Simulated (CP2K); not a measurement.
# CH4F2Si (SMILES FC(F)[SiH3]) at AM1

Aim: the vertical electron affinity of CH4F2Si at AM1, from 2 runs. 

The calculation is run with CP2K 2026.2.

3 further runs of the same task are left out: 1 that didn't finish, 2 set aside as unsound or not needed.

**1. The structure to begin with**

CH4F2Si: 8 atoms, total charge 0, spin state singlet. SMILES: `FC(F)[SiH3]`. The coordinates come from a GFN2-xTB relaxation.

Bond lengths: F1–C2 1.363 Å, C2–F3 1.364 Å, C2–Si4 1.938 Å, C2–H5 1.099 Å, Si4–H6 1.460 Å, Si4–H7 1.458 Å, Si4–H8 1.461 Å. Some angles: F1–C2–F3 106.0°, F1–C2–Si4 110.5°, F3–C2–Si4 110.4°, F1–C2–H5 106.7°, F3–C2–H5 106.6°, Si4–C2–H5 116.1°, C2–Si4–H6 105.5°, C2–Si4–H7 106.5°, C2–Si4–H8 105.3°, H6–Si4–H7 112.9°.

**2. Energy and forces at AM1**

Input file molecule.inp:

```
&GLOBAL
 PROJECT_NAME molecule
 RUN_TYPE ENERGY_FORCE
 PRINT_LEVEL MEDIUM
&END GLOBAL

&FORCE_EVAL
 METHOD Quickstep
 &DFT
  CHARGE 0
  MULTIPLICITY 1
  &QS
   METHOD AM1
   EPS_DEFAULT 1.0E-10
   &SE
    &COULOMB
     CUTOFF [angstrom] 50
     RC_RANGE [angstrom] 0
    &END COULOMB
    &EXCHANGE
     CUTOFF [angstrom] 50
     RC_RANGE [angstrom] 0
    &END EXCHANGE
   &END SE
  &END QS
  &POISSON
   PERIODIC NONE
   POISSON_SOLVER ANALYTIC
  &END POISSON
  &SCF
   SCF_GUESS ATOMIC
   EPS_SCF 1.0E-06
   MAX_SCF 100
   ADDED_MOS 4
   &DIAGONALIZATION
    ALGORITHM STANDARD
   &END DIAGONALIZATION
   &MIXING
    METHOD DIRECT_P_MIXING
    ALPHA 0.4
   &END MIXING
  &END SCF
  &PRINT
   &MOMENTS
    PERIODIC F
    REFERENCE COM
    MAX_MOMENT 1
   &END MOMENTS
   &MO ON
    ENERGIES T
    OCCUPATION_NUMBERS T
    NDIGITS 6
    &EACH
     QS_SCF 0
    &END EACH
    ADD_LAST NUMERIC
   &END MO
   &HIRSHFELD OFF
   &END HIRSHFELD
  &END PRINT
 &END DFT
 &SUBSYS
  &CELL
   ABC [angstrom] 19.5 18.3 19
   PERIODIC NONE
  &END CELL
  &COORD
   F      0.909380    -0.792640     1.458060
   C      0.868710     0.009450     0.356270
   F      1.724870    -0.549430    -0.546010
   Si    -0.927300     0.075620    -0.368320
   H      1.307440     0.973390     0.651210
   H     -1.750840     0.664920     0.683450
   H     -1.298840    -1.299830    -0.677290
   H     -0.833410     0.918510    -1.557360
  &END COORD
  &TOPOLOGY
   &CENTER_COORDINATES
   &END CENTER_COORDINATES
  &END TOPOLOGY
 &END SUBSYS
 &PRINT
  &FORCES ON
  &END FORCES
 &END PRINT
&END FORCE_EVAL
```

The run is started by

```console
$ OMP_NUM_THREADS=1 cp2k.psmp -i molecule.inp -o molecule.out
```

The program printed (excerpt; [...] marks lines left out):

```text
CP2K| version string:                                       CP2K version 2026.2
[...]
 GLOBAL| Method name                                                        CP2K
[...]
 GLOBAL| Run type                                                   ENERGY_FORCE
[...]
                             - Atoms:                                          8
[...]
                             - Spherical basis functions:                     20
[...]
 Number of electrons:                                                         26
[...]
     1 P_Mix/Diag. 0.40E+00    0.0     0.78487218       -40.8381938765 -4.08E+01
[...]
    17 DIIS/Diag.  0.13E-06    0.0     0.00000031       -45.4755326274 -2.10E-12
  *** SCF run converged in    17 steps ***
  Core-core repulsion energy [eV]:                           1673.85610053135338
  Core Hamiltonian energy [eV]:                             -2022.06646780664960
  Two-electron integral energy [eV]:                        -1778.48361425823873
  Electronic energy [eV]:                                   -2911.30827493576908
  Total energy [eV]:                                        -1237.45217440441570
  Atomic reference energy [eV]:                              1232.77085732109981
  Heat of formation [kcal/mol]:                              -107.95374506924348
[...]
 SE_DIPOLE| Moment [Debye]          1.70044538      -1.46437497       0.51237522
 SE_DIPOLE| Derivative [a.u.]       0.00000000       0.00000000       0.00000000
 ENERGY| Total FORCE_EVAL ( QS ) energy [hartree]            -45.475532627359193
 FORCES| Atomic forces [hartree/bohr]
 FORCES|   Atom     x               y               z               |f|
 FORCES|      1  3.94095633E-03 -1.70119351E-02  1.22614710E-02   2.13373087E-02
 FORCES|      2 -1.90266987E-02  3.46272598E-03 -7.46843610E-03   2.07312150E-02
 FORCES|      3  1.26678621E-02 -1.44178960E-02 -9.21467996E-03   2.12899221E-02
 FORCES|      4  8.12653847E-03  4.11511145E-03  3.61864796E-03   9.80149900E-03
 FORCES|      5  1.28765264E-03  2.40876229E-02  3.50596657E-03   2.43754677E-02
 FORCES|      6 -1.76609184E-03 -4.44065594E-04 -2.52972568E-03   3.11701567E-03
 FORCES|      7 -2.18263803E-03  1.03555462E-03 -7.37847886E-04   2.52600507E-03
 FORCES|      8 -3.04758091E-03 -8.27118170E-04  5.64604154E-04   3.20790456E-03
 FORCES| Sum    -1.94289029E-16  1.66533454E-16 -6.66133815E-16
 FORCES| Total atomic force                                       7.13593636E-16
[...]
```

It took 0.86 s on 1 thread of Intel Xeon 6975P-C (Granite Rapids), shared host; peak memory 0.18 GiB.

**3. The doublet anion at the same level**

Input file molecule.inp:

```
&GLOBAL
    PROJECT_NAME molecule
    RUN_TYPE ENERGY_FORCE
    PRINT_LEVEL MEDIUM
&END GLOBAL

&FORCE_EVAL
    METHOD Quickstep
    &DFT
        CHARGE -1
        MULTIPLICITY 2
        UKS T
        &QS
            METHOD AM1
            EPS_DEFAULT 1.0E-10
            &SE
                &COULOMB
                    CUTOFF [angstrom] 50
                    RC_RANGE [angstrom] 0
                &END COULOMB
                &EXCHANGE
                    CUTOFF [angstrom] 50
                    RC_RANGE [angstrom] 0
                &END EXCHANGE
            &END SE
        &END QS
        &POISSON
            PERIODIC NONE
            POISSON_SOLVER ANALYTIC
        &END POISSON
        &SCF
            SCF_GUESS ATOMIC
            EPS_SCF 1.0E-06
            MAX_SCF 80
            ADDED_MOS 8
            &DIAGONALIZATION
                ALGORITHM STANDARD
            &END DIAGONALIZATION
            &MIXING
                METHOD DIRECT_P_MIXING
                ALPHA 0.4
            &END MIXING
        &END SCF
        &PRINT
            &MOMENTS
                PERIODIC F
                REFERENCE COM
                MAX_MOMENT 1
            &END MOMENTS
            &MO ON
                ENERGIES T
                OCCUPATION_NUMBERS T
                NDIGITS 6
                &EACH
                    QS_SCF 0
                &END EACH
                ADD_LAST NUMERIC
            &END MO
            &HIRSHFELD OFF
            &END HIRSHFELD
        &END PRINT
    &END DFT
    &SUBSYS
        &CELL
            ABC [angstrom] 19.5 18.3 19
            PERIODIC NONE
        &END CELL
        &COORD
            F      0.909380    -0.792640     1.458060
            C      0.868710     0.009450     0.356270
            F      1.724870    -0.549430    -0.546010
            Si    -0.927300     0.075620    -0.368320
            H      1.307440     0.973390     0.651210
            H     -1.750840     0.664920     0.683450
            H     -1.298840    -1.299830    -0.677290
            H     -0.833410     0.918510    -1.557360
        &END COORD
        &TOPOLOGY
            &CENTER_COORDINATES
            &END CENTER_COORDINATES
        &END TOPOLOGY
    &END SUBSYS
    &PRINT
        &FORCES ON
        &END FORCES
    &END PRINT
&END FORCE_EVAL
```

The run is started by

```console
$ OMP_NUM_THREADS=1 cp2k.psmp molecule.inp > molecule.out
```

The program printed (excerpt; [...] marks lines left out):

```text
CP2K| version string:                                       CP2K version 2026.2
[...]
 GLOBAL| Method name                                                        CP2K
[...]
 GLOBAL| Run type                                                   ENERGY_FORCE
[...]
                             - Atoms:                                          8
[...]
                             - Spherical basis functions:                     20
[...]
 Number of electrons:                                                         14
[...]
     1 P_Mix/Diag. 0.40E+00    0.0     0.40965434       -41.1824973706 -4.12E+01
[...]
    31 DIIS/Diag.  0.34E-06    0.0     0.00000064       -45.4799175904  2.67E-12
  *** SCF run converged in    31 steps ***
  Core-core repulsion energy [eV]:                           1673.85610053135338
  Core Hamiltonian energy [eV]:                             -2054.13631332597515
  Two-electron integral energy [eV]:                        -1714.58256504274914
  Electronic energy [eV]:                                   -2911.42759584734995
  Total energy [eV]:                                        -1237.57149531599657
  Atomic reference energy [eV]:                              1232.77085732109981
  Heat of formation [kcal/mol]:                              -110.70535087610790
[...]
 ENERGY| Total FORCE_EVAL ( QS ) energy [hartree]            -45.479917590367435
 FORCES| Atomic forces [hartree/bohr]
 FORCES|   Atom     x               y               z               |f|
 FORCES|      1  7.26168740E-03 -1.68880255E-02  1.21034098E-02   2.20097714E-02
 FORCES|      2 -2.05030849E-04  1.81251616E-03 -2.33872920E-05   1.82422571E-03
 FORCES|      3  1.49460110E-02 -1.46143074E-02 -6.79265824E-03   2.19795686E-02
 FORCES|      4 -2.29212093E-02  6.93850077E-03 -8.66946946E-03   2.54692821E-02
 FORCES|      5  2.15739318E-03  2.27351609E-02  3.69895293E-03   2.31349117E-02
 FORCES|      6 -1.58102304E-03  1.18155980E-03  1.48450499E-03   2.46971101E-03
 FORCES|      7  5.44580183E-04 -2.68469060E-03 -4.30203748E-05   2.73970472E-03
 FORCES|      8 -2.02408590E-04  1.51928586E-03 -1.75833231E-03   2.33258039E-03
 FORCES| Sum     1.01307851E-15 -1.11022302E-16 -1.34614542E-15
 FORCES| Total atomic force                                       1.68841982E-15
[...]
```

It took 0.92 s on 1 thread of Intel Xeon 6975P-C (Granite Rapids), shared host; peak memory 0.19 GiB.

**4. Outcome**

At AM1:

| quantity | value |
| --- | --- |
| singlet CH4F2Si: total energy | -45.47553 Eh |
| singlet CH4F2Si: dipole moment | 2.30 D |
| singlet CH4F2Si: HOMO energy | -10.92 eV |
| singlet CH4F2Si: LUMO energy | 0.18 eV |
| singlet CH4F2Si: HOMO–LUMO gap | 11.09 eV |
| singlet CH4F2Si: heat of formation at this unrelaxed shape | -108.0 kcal/mol |
| singlet CH4F2Si: largest force on an atom | 1.253 eV/Å |
| doublet anion: total energy | -45.47992 Eh |
| doublet anion: HOMO energy (highest over α and β) | -0.42 eV |
| doublet anion: LUMO energy (lowest over α and β) | 7.38 eV |
| doublet anion: heat of formation at this unrelaxed shape | -110.7 kcal/mol |
| doublet anion: largest force on an atom | 1.310 eV/Å |
| vertical electron affinity (to the doublet anion) | 0.119 eV |

What this shows: At fixed nuclei the extra electron is bound by 0.12 eV (11.5 kJ/mol). The largest force (singlet CH4F2Si) is 1.25 eV/Å: the shape isn't a stationary point for this species at this level. A minimal valence basis can't be trusted even for the sign of an electron affinity.
